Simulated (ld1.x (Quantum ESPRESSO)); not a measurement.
# A TM potential for Ni, from input to tests

Task: generate the file, and judge it by its errors in other configurations, its logarithmic derivatives, its ghosts and its cutoff.

Program: ld1.x (Quantum ESPRESSO) 7.5. Reference atom: PBEsol, scalar-relativistic, spherical and spin-unpolarised. All values are calculated.

## (1) The design

Typed settings, in words:

```json
{
 "element": "nickel (Ni, Z = 28)",
 "type": "norm-conserving Troullier–Martins (Kleinman–Bylander form)",
 "frozen core": "[Ne] 3s2",
 "valence charge": "16",
 "reference configuration": "3p6 3d8 4s1.5 4p0 (charge +0.5)",
 "partial waves": "4s (bound): rc 1.80 bohr; 3p (bound): rc 1.10 bohr; 3d (bound): rc 0.90 bohr",
 "local potential": "the d channel",
 "core correction": "a·sin(br)/r model core inside 0.75 bohr"
}
```

The nodes and maxima of the atom's own shells, from an earlier all-electron run, set the scale for the radii.

All-electron outer shells of the reference configuration (PBEsol, scalar-relativistic, ld1.x):

```json
{"shell": "2p", "level (eV)": "-848.46", "outermost node (bohr)": "–", "outermost maximum (bohr)": "0.16"}
{"shell": "3s", "level (eV)": "-115.13", "outermost node (bohr)": "0.30", "outermost maximum (bohr)": "0.64"}
{"shell": "3p", "level (eV)": "-75.62", "outermost node (bohr)": "0.27", "outermost maximum (bohr)": "0.65"}
{"shell": "3d", "level (eV)": "-13.23", "outermost node (bohr)": "–", "outermost maximum (bohr)": "0.63"}
{"shell": "4s", "level (eV)": "-9.30", "outermost node (bohr)": "0.92", "outermost maximum (bohr)": "2.18"}
{"shell": "4p", "level (eV)": "-4.19", "outermost node (bohr)": "1.00", "outermost maximum (bohr)": "2.84"}
```

## (2) Generation

File Ni.in:

```
 &input
   title='Ni', zed=28., rel=1, dft='PBESOL', iswitch=3,
   config='[Ar] 3d8 4s1.5 4p0',
   nld=3, rlderiv=1.95, eminld=-8.0, emaxld=5.0, deld=0.04
 /
 &inputp
   pseudotype=2, tm=.true., lloc=2,
   nlcc=.true., rcore=0.75,
   file_pseudopw='Ni.UPF', file_wfcaegen='ae.wfc', file_wfcncgen='nc.wfc', file_beta='beta', file_chi='chi'
 /
3
4S  1  0   1.50   0.00  1.80  1.80  0.0
3P  2  1   6.00   0.00  1.10  1.10  0.0
3D  3  2   8.00   0.00  0.90  0.90  0.0
 &test
   configts(1)='3p6 3d8 4s1.5 4p0'
 /
```

Launch:

```sh
$ ld1.x < Ni.in > Ni.out
```

What the program wrote to Ni.out (without the banner and most projector matrices):

```text
     Program LD1 v.7.5
     --------------------------- All-electron run ----------------------------

     Ni
     scalar relativistic calculation

     atomic number is 28.00
     dft =PBESOL   lsd =0 sic =0 latt =0  beta=0.20 tr2=1.0E-14
     Exchange-correlation= PBESOL
                           (   1   4  10   8   0   0   0)
     mesh =1195 r(mesh) =  98.77016 a.u. xmin = -7.00 dx = 0.01250
     1 Ry =  13.60569312 eV, c = 137.03599908

     n l     nl                  e(Ry)          e(Ha)          e(eV)
     1 0     1S 1( 2.00)      -603.3294      -301.6647     -8208.7149
     2 0     2S 1( 2.00)       -72.4069       -36.2034      -985.1454
     2 1     2P 1( 6.00)       -62.3607       -31.1804      -848.4609
     3 0     3S 1( 2.00)        -8.4621        -4.2310      -115.1325
     3 1     3P 1( 6.00)        -5.5577        -2.7789       -75.6168
     3 2     3D 1( 8.00)        -0.9727        -0.4864       -13.2343
     4 0     4S 1( 1.50)        -0.6833        -0.3416        -9.2967
     4 1     4P 1( 0.00)        -0.3081        -0.1541        -4.1926

     final scf error:  7.3E-15 reached in  28 iterations

     Etot =   -3038.199279 Ry,   -1519.099640 Ha,  -41336.807037 eV

     Ekin =    3080.075455 Ry,    1540.037728 Ha,   41906.561440 eV
     Encl =   -7286.499008 Ry,   -3643.249504 Ha,  -99137.869449 eV
     Eh   =    1291.834446 Ry,     645.917223 Ha,   17576.303032 eV
     Exc  =    -123.610171 Ry,     -61.805086 Ha,   -1681.802059 eV

     normalization and overlap integrals

     s(1S/1S) =  1.000000  <r> =   0.0541  <r2> =    0.0039  r(max) =   0.0353
     s(2S/2S) =  1.000000  <r> =   0.2451  <r2> =    0.0709  r(max) =   0.2055
     s(2P/2P) =  1.000000  <r> =   0.2154  <r2> =    0.0570  r(max) =   0.1641
     s(3S/3S) =  1.000000  <r> =   0.7408  <r2> =    0.6343  r(max) =   0.6410
     s(3P/3P) =  1.000000  <r> =   0.7792  <r2> =    0.7175  r(max) =   0.6491
     s(3D/3D) =  1.000000  <r> =   1.0017  <r2> =    1.3490  r(max) =   0.6331
     s(4S/4S) =  1.000000  <r> =   2.6490  <r2> =    8.1175  r(max) =   2.1821
     s(4P/4P) =  1.000000  <r> =   3.6185  <r2> =   15.4332  r(max) =   2.8371

     ------------------------ End of All-electron run ------------------------

     --------------------- Generating NC pseudopotential ---------------------

      Generating local pot.: lloc=2, matching radius rcloc =   0.9000

      Computing core charge for nlcc:

       r > 0.75 : true rho core
       r < 0.75 : rho core = a sin(br)/r    a=   5.89  b=   3.17

      Integrated core pseudo-charge :   2.30

      Wfc   4S  rcut= 1.809  Using Troullier-Martins method

      Wfc   3P  rcut= 1.097  Using Troullier-Martins method

     ------------------- End of pseudopotential generation -------------------

     [... the all-electron block is printed once more ...]


     Computing logarithmic derivative in   1.96220
     Computing logarithmic derivative in   1.96220
     Computing the partial wave expansion
     R is outside the sphere for l=    0 j= 0.00
     R is outside the sphere for l=    1 j= 0.00
       no projector for channel:   2

     ---------------------- Testing the pseudopotential ----------------------

     Ni
     scalar relativistic calculation

     atomic number is 28.00   valence charge is 16.00
     dft =PBESOL   lsd =0 sic =0 latt =0  beta=0.20 tr2=1.0E-14
     mesh =1195 r(mesh) =  98.77016 xmin = -7.00 dx = 0.01250

     n l     nl             e AE (Ry)        e PS (Ry)    De AE-PS (Ry)
     2 1     3P   1( 6.00)       -5.55774       -5.55777        0.00003
     3 2     3D   1( 8.00)       -0.97270       -0.97268       -0.00002
     1 0     4S   1( 1.50)       -0.68330       -0.68330        0.00000
     3 1     4P   1( 0.00)       -0.30815       -0.30827        0.00012

     eps = 7.8E-15  iter = 20

     Etot =   -3038.199279 Ry,   -1519.099640 Ha,  -41336.807037 eV
     Etotps =  -257.998112 Ry,    -128.999056 Ha,   -3510.243136 eV

     Ekin =     189.166034 Ry,      94.583017 Ha,    2573.735009 eV
     Encl =    -669.203560 Ry,    -334.601780 Ha,   -9104.978281 eV
     Ehrt =     219.420421 Ry,     109.710210 Ha,    2985.366912 eV
     Ecxc =     -33.408137 Ry,     -16.704068 Ha,    -454.540855 eV
     (Ecc =      -3.049919 Ry,      -1.524960 Ha,     -41.496265 eV)
     Epseu=      36.027130 Ry,      18.013565 Ha,     490.174079 eV

     ---------------------- End of pseudopotential test ----------------------
```

Run time: 1.9 s. Hardware: 1 thread of Neoverse-V1, shared host. (Generation and the later configuration tests together.)

All-electron and pseudo partial waves u(r) = r·R(r), from the program's wave files:

```tsv
r (bohr)	3p AE	3p PS
0.090	-0.5621	0.0629
0.180	-0.5266	0.2376
0.270	-0.0098	0.4853
0.360	0.5371	0.7518
0.450	0.9307	0.9823
0.540	1.1464	1.1374
0.630	1.2193	1.2025
0.720	1.1960	1.1866
0.810	1.1159	1.1129
0.900	1.0075	1.0070
0.990	0.8892	0.8892
1.080	0.7721	0.7721
1.170	0.6624	0.6624
1.260	0.5631	0.5631
1.350	0.4754	0.4754
1.440	0.3991	0.3991
1.530	0.3336	0.3336
1.620	0.2779	0.2779
1.710	0.2308	0.2308
1.800	0.1913	0.1913
1.890	0.1582	0.1582
1.980	0.1306	0.1306
2.070	0.1077	0.1077
2.160	0.0886	0.0886
2.250	0.0729	0.0729
2.340	0.0599	0.0599
```

## (3) Configuration tests

File Ni.test.in:

```
 &input
   title='Ni', zed=28., rel=1, dft='PBESOL', iswitch=2,
   config='[Ar] 3d8 4s1.5 4p0'
 /
 &test
   file_pseudo='Ni.UPF', nconf=8,
   configts(1)='3p6 3d8 4s1.5 4p0',
   configts(2)='3p6 3d8 4s2 4p0',
   configts(3)='3p6 3d8 4s1 4p0',
   configts(4)='3p6 3d8 4s0 4p0',
   configts(5)='3p6 3d7 4s2 4p0',
   configts(6)='3p6 3d8.5 4s1.5 4p0',
   configts(7)='3p6 3d9 4s1 4p0',
   configts(8)='3p6 3d8 4s1 4p1'
 /
```

Launch:

```sh
$ ld1.x < Ni.test.in > Ni.test.out
```

Ni.test.out, the pseudopotential blocks, each with the warnings that came before it:

```text
     ---------------------- Testing the pseudopotential ----------------------

     Ni
     scalar relativistic calculation

     atomic number is 28.00   valence charge is 16.00
     dft =PBESOL   lsd =0 sic =0 latt =0  beta=0.20 tr2=1.0E-14
     mesh =1195 r(mesh) =  98.77016 xmin = -7.00 dx = 0.01250

     n l     nl             e AE (Ry)        e PS (Ry)    De AE-PS (Ry)
     2 1     3P   1( 6.00)       -5.55774       -5.55777        0.00003
     3 2     3D   1( 8.00)       -0.97270       -0.97268       -0.00002
     1 0     4S   1( 1.50)       -0.68330       -0.68330        0.00000
     3 1     4P   1( 0.00)       -0.30815       -0.30827        0.00012

     eps = 3.2E-15  iter = 20

     Etot =   -3038.199279 Ry,   -1519.099640 Ha,  -41336.807037 eV
     Etotps =  -257.998113 Ry,    -128.999056 Ha,   -3510.243149 eV

     Ekin =     189.166033 Ry,      94.583017 Ha,    2573.735000 eV
     Encl =    -669.203561 Ry,    -334.601781 Ha,   -9104.978288 eV
     Ehrt =     219.420421 Ry,     109.710211 Ha,    2985.366916 eV
     Ecxc =     -33.408137 Ry,     -16.704068 Ha,    -454.540856 eV
     (Ecc =      -3.049919 Ry,      -1.524960 Ha,     -41.496265 eV)
     Epseu=      36.027130 Ry,      18.013565 Ha,     490.174079 eV

     ---------------------- End of pseudopotential test ----------------------

     ---------------------- Testing the pseudopotential ----------------------

     Ni
     [...]
     n l     nl             e AE (Ry)        e PS (Ry)    De AE-PS (Ry)
     2 1     3P   1( 6.00)       -5.23711       -5.23988        0.00278
     3 2     3D   1( 8.00)       -0.65417       -0.65617        0.00200
     1 0     4S   1( 2.00)       -0.41616       -0.41606       -0.00010
     3 1     4P   1( 0.00)       -0.08762       -0.08785        0.00023

     eps = 7.6E-15  iter = 22

     Etot =   -3038.473244 Ry,   -1519.236622 Ha,  -41340.534517 eV
     Etotps =  -258.272071 Ry,    -129.136035 Ha,   -3513.970535 eV
     dEtot_ae =      -0.273965 Ry
     dEtot_ps =      -0.273958 Ry,   Delta E=      -0.000007 Ry

     [...]
     ---------------------- End of pseudopotential test ----------------------

     ---------------------- Testing the pseudopotential ----------------------

     Ni
     [...]
     n l     nl             e AE (Ry)        e PS (Ry)    De AE-PS (Ry)
     2 1     3P   1( 6.00)       -5.90798       -5.90480       -0.00318
     3 2     3D   1( 8.00)       -1.31961       -1.31729       -0.00232
     1 0     4S   1( 1.00)       -0.96845       -0.96895        0.00050
     3 1     4P   1( 0.00)       -0.55314       -0.55318        0.00004

     eps = 6.6E-16  iter = 20

     Etot =   -3037.787020 Ry,   -1518.893510 Ha,  -41331.197968 eV
     Etotps =  -257.585712 Ry,    -128.792856 Ha,   -3504.632153 eV
     dEtot_ae =       0.412259 Ry
     dEtot_ps =       0.412401 Ry,   Delta E=      -0.000142 Ry

     [...]
     ---------------------- End of pseudopotential test ----------------------

     ---------------------- Testing the pseudopotential ----------------------

     Ni
     [...]
     n l     nl             e AE (Ry)        e PS (Ry)    De AE-PS (Ry)
     2 1     3P   1( 6.00)       -6.68239       -6.67392       -0.00847  !
     3 2     3D   1( 8.00)       -2.08291       -2.07736       -0.00555  !
     1 0     4S   1( 0.00)       -1.57641       -1.58109        0.00468
     3 1     4P   1( 0.00)       -1.08772       -1.08897        0.00125

     eps = 9.6E-15  iter = 15

     Etot =   -3036.518386 Ry,   -1518.259193 Ha,  -41313.937317 eV
     Etotps =  -256.314884 Ry,    -128.157442 Ha,   -3487.341657 eV
     dEtot_ae =       1.680893 Ry
     dEtot_ps =       1.683229 Ry,   Delta E=      -0.002335 Ry

     [...]
     ---------------------- End of pseudopotential test ----------------------

     BEWARE! Errors in PS-KS equations
     Warning: n=1, l=0 expected 0 nodes, found 1
     Warning: n=2, l=1 expected 0 nodes, found 1
     Warning: n=3, l=1 expected 1 nodes, found 3
     ---------------------- Testing the pseudopotential ----------------------

     Ni
     [...]
     n l     nl             e AE (Ry)        e PS (Ry)    De AE-PS (Ry)
     2 1     3P   1( 6.00)       -6.40837       -0.76358       -5.64479  !
     3 2     3D   1( 7.00)       -1.76634       -0.00000       -1.76634  !
     1 0     4S   1( 2.00)       -1.10409       -0.09609       -1.00800  !
     3 1     4P   1( 0.00)       -0.64347       -0.64347        0.00000

     eps = 4.5E-15  iter = 58

     Etot =   -3037.286252 Ry,   -1518.643126 Ha,  -41324.384667 eV
     Etotps =   -32.282425 Ry,     -16.141212 Ha,    -439.224762 eV
     dEtot_ae =       0.913027 Ry
     dEtot_ps =     225.715688 Ry,   Delta E=    -224.802661 Ry

     [...]
     ---------------------- End of pseudopotential test ----------------------

     ---------------------- Testing the pseudopotential ----------------------

     Ni
     [...]
     n l     nl             e AE (Ry)        e PS (Ry)    De AE-PS (Ry)
     2 1     3P   1( 6.00)       -5.04274       -5.04130       -0.00144
     3 2     3D   1( 8.50)       -0.48586       -0.48536       -0.00051
     1 0     4S   1( 1.50)       -0.37127       -0.37285        0.00158
     3 1     4P   1( 0.00)       -0.06830       -0.06822       -0.00008

     eps = 9.0E-15  iter = 20

     Etot =   -3038.560536 Ry,   -1519.280268 Ha,  -41341.722182 eV
     Etotps =  -258.359300 Ry,    -129.179650 Ha,   -3515.157346 eV
     dEtot_ae =      -0.361257 Ry
     dEtot_ps =      -0.361187 Ry,   Delta E=      -0.000070 Ry

     [...]
     ---------------------- End of pseudopotential test ----------------------

     ---------------------- Testing the pseudopotential ----------------------

     Ni
     [...]
     n l     nl             e AE (Ry)        e PS (Ry)    De AE-PS (Ry)
     2 1     3P   1( 6.00)       -4.87533       -4.87136       -0.00397
     3 2     3D   1( 9.00)       -0.34286       -0.34130       -0.00157
     1 0     4S   1( 1.00)       -0.33024       -0.33352        0.00328
     3 1     4P   1( 0.00)       -0.05116       -0.05111       -0.00005

     eps = 5.0E-15  iter = 17

     Etot =   -3038.591457 Ry,   -1519.295729 Ha,  -41342.142892 eV
     Etotps =  -258.388406 Ry,    -129.194203 Ha,   -3515.553355 eV
     dEtot_ae =      -0.392178 Ry
     dEtot_ps =      -0.390293 Ry,   Delta E=      -0.001885 Ry

     [...]
     ---------------------- End of pseudopotential test ----------------------

     ---------------------- Testing the pseudopotential ----------------------

     Ni
     [...]
     n l     nl             e AE (Ry)        e PS (Ry)    De AE-PS (Ry)
     2 1     3P   1( 6.00)       -5.38274       -5.38000       -0.00274
     3 2     3D   1( 8.00)       -0.79571       -0.79365       -0.00206
     1 0     4S   1( 1.00)       -0.50666       -0.50708        0.00042
     3 1     4P   1( 1.00)       -0.15516       -0.15522        0.00006

     eps = 3.7E-15  iter = 23

     Etot =   -3038.132919 Ry,   -1519.066460 Ha,  -41335.904168 eV
     Etotps =  -257.931733 Ry,    -128.965867 Ha,   -3509.340009 eV
     dEtot_ae =       0.066360 Ry
     dEtot_ps =       0.066380 Ry,   Delta E=      -0.000020 Ry

     [...]
     ---------------------- End of pseudopotential test ----------------------
```

1 test gave no usable energy difference (3p6 3d7 4s2 4p0).

The tests as a table, with energies relative to 3p6 3d8 4s1.5 4p0.

| valence configuration | charge | ΔE all-electron (eV) | error AE − PS (meV) |
| --- | --- | --- | --- |
| 3p6 3d8 4s2 4p0 | 0 | -3.727 | -0.1 |
| 3p6 3d8 4s1 4p0 | +1 | 5.609 | -1.9 |
| 3p6 3d8 4s0 4p0 | +2 | 22.870 | -32 |
| 3p6 3d8.5 4s1.5 4p0 | 0 | -4.915 | -1.0 |
| 3p6 3d9 4s1 4p0 | 0 | -5.336 | -26 |
| 3p6 3d8 4s1 4p1 | 0 | 0.903 | -0.3 |

## (4) Logarithmic derivatives

Taken from the files of the generation run. The phase is arctan(r·u′/u) with u = r·R, unwrapped, with energies in Ry. A pole is an energy at which the radial function vanishes at the test radius. The pseudo phase is shifted by a multiple of π to meet the all-electron one at the reference energy. Levels narrower than the energy grid can be missing from the poles. The last column is the largest difference on the grid between −1 and +1 Ry.

| channel | radius (bohr) | reference (Ry) | poles AE | poles PS | window around the reference with phases within 0.05 rad (Ry) | largest difference near zero (rad) |
| --- | --- | --- | --- | --- | --- | --- |
| s | 1.96 | -0.68 | 4.07 | 1.26 | below 0.1 | 0.159 |
| p | 1.96 | -5.56 | -5.47 | -5.47 | the whole range | 0.004 |
| d | 1.96 | -0.97 | -0.64 | -0.64 | the whole range | 0.002 |

Phases (rad) along the scan:

```tsv
E (Ry)	s AE	s PS	d AE	d PS
-8.00	1.401	1.367	1.390	1.390
-7.52	1.378	1.359	1.385	1.385
-7.04	1.364	1.350	1.378	1.378
-6.56	1.352	1.340	1.371	1.371
-6.08	1.339	1.328	1.363	1.363
-5.60	1.325	1.315	1.354	1.354
-5.12	1.308	1.298	1.344	1.344
-4.64	1.289	1.280	1.331	1.331
-4.16	1.266	1.256	1.317	1.317
-3.68	1.237	1.227	1.298	1.298
-3.20	1.200	1.190	1.274	1.274
-2.72	1.151	1.141	1.240	1.240
-2.24	1.081	1.071	1.185	1.185
-1.76	0.975	0.966	1.067	1.067
-1.28	0.800	0.794	0.502	0.502
-0.80	0.484	0.484	-1.422	-1.422
-0.32	-0.053	-0.063	-1.711	-1.710
0.16	-0.634	-0.689	-1.820	-1.819
0.64	-1.002	-1.116	-1.906	-1.904
1.12	-1.204	-1.442	-2.000	-1.997
1.60	-1.325	-2.586	-2.130	-2.123
2.08	-1.404	-4.237	-2.339	-2.326
2.56	-1.461	-4.443	-2.719	-2.690
3.04	-1.503	-4.532	-3.325	-3.279
3.52	-1.538	-4.589	-3.876	-3.839
4.00	-1.567	-4.629	-4.191	-4.167
4.48	-1.593	-4.661	-4.366	-4.349
4.96	-1.616	-4.688	-4.472	-4.459
```

## (5) Cutoff and ghost test in a Bessel basis

A separate test, outside the generator: the pseudo-atom's Hamiltonian at the reference potential is diagonalised in spherical Bessel functions j_l(qr) that vanish at 20 bohr, with q² up to the cutoff.

All-electron valence levels (Ry): 4s -0.6833, 3p -5.5577, 4p -0.3081, 3d -0.9727. The lowest levels of each channel (Ry) by cutoff; the last column sums, over occupied levels, occupation times the distance from the level at 400 Ry. A positive value at high cutoff is not a bound level.

```tsv
cutoff (Ry)	s #1	s #2	p #1	p #2	d #1	f #1	Σ f·Δε (mRy)
8	-2.4898	-0.6765	-1.7510	-0.1491	-0.0465	0.0360	30259.9
18	-15.3262	-0.6806	-3.6284	-0.2268	-0.0522	0.0360	18944.0
35	-27.5321	-0.6831	-5.1464	-0.2880	-0.0632	0.0360	9743.4
55	-34.1001	-0.6833	-5.5042	-0.3049	-0.1036	0.0360	7273.5
90	-37.8298	-0.6833	-5.5571	-0.3081	-0.3795	0.0360	4748.9
140	-38.7762	-0.6833	-5.5575	-0.3082	-0.8214	0.0360	1210.8
230	-38.8419	-0.6833	-5.5578	-0.3083	-0.9707	0.0360	15.5
260	-38.8434	-0.6833	-5.5578	-0.3083	-0.9723	0.0360	2.2
400	-38.8482	-0.6833	-5.5578	-0.3083	-0.9726	0.0360	0.0
```

The sum stays within 10 mRy from 260 Ry and within 1 mRy only somewhere over 300 Ry. The sum leaves out empty levels, which can need more. Ghost test: ghost state, bound below the all-electron valence or empty levels of the same l: s at -528.6 eV.

## (6) Outcome

| quantity | value |
| --- | --- |
| cutoffs for 10 and 1 mRy, occupied levels | 260 Ry and over 300 Ry |
| bound ghosts | s at -528.56 eV |
| largest test error (AE − PS) | -32 meV, for 3p6 3d8 4s0 4p0 (1 test unsolved) |
| largest phase difference near zero energy, channels read | 0.159 rad |

In words: A bound ghost (s) makes it unfit for use: electrons can fall into a state that the atom doesn't have. By total energies transferability is fair where solved: the largest error is 32 meV on 22.9 eV, for 3p6 3d8 4s0 4p0. Of the tests 1 gave no usable energy difference, which is a warning in itself. It counts as very hard, with 260 Ry needed at the looser tolerance. The tighter tolerance needs over 300 Ry, and converged work needs a cutoff nearer that. The slowest occupied level is 3d: taken alone it needs 260 Ry to come within 1 mRy, against 90 Ry for 3p. Of the channels read, s scatters worst near zero energy, by up to 0.16 rad. These are tests on the free atom; a crystal test is still owed.
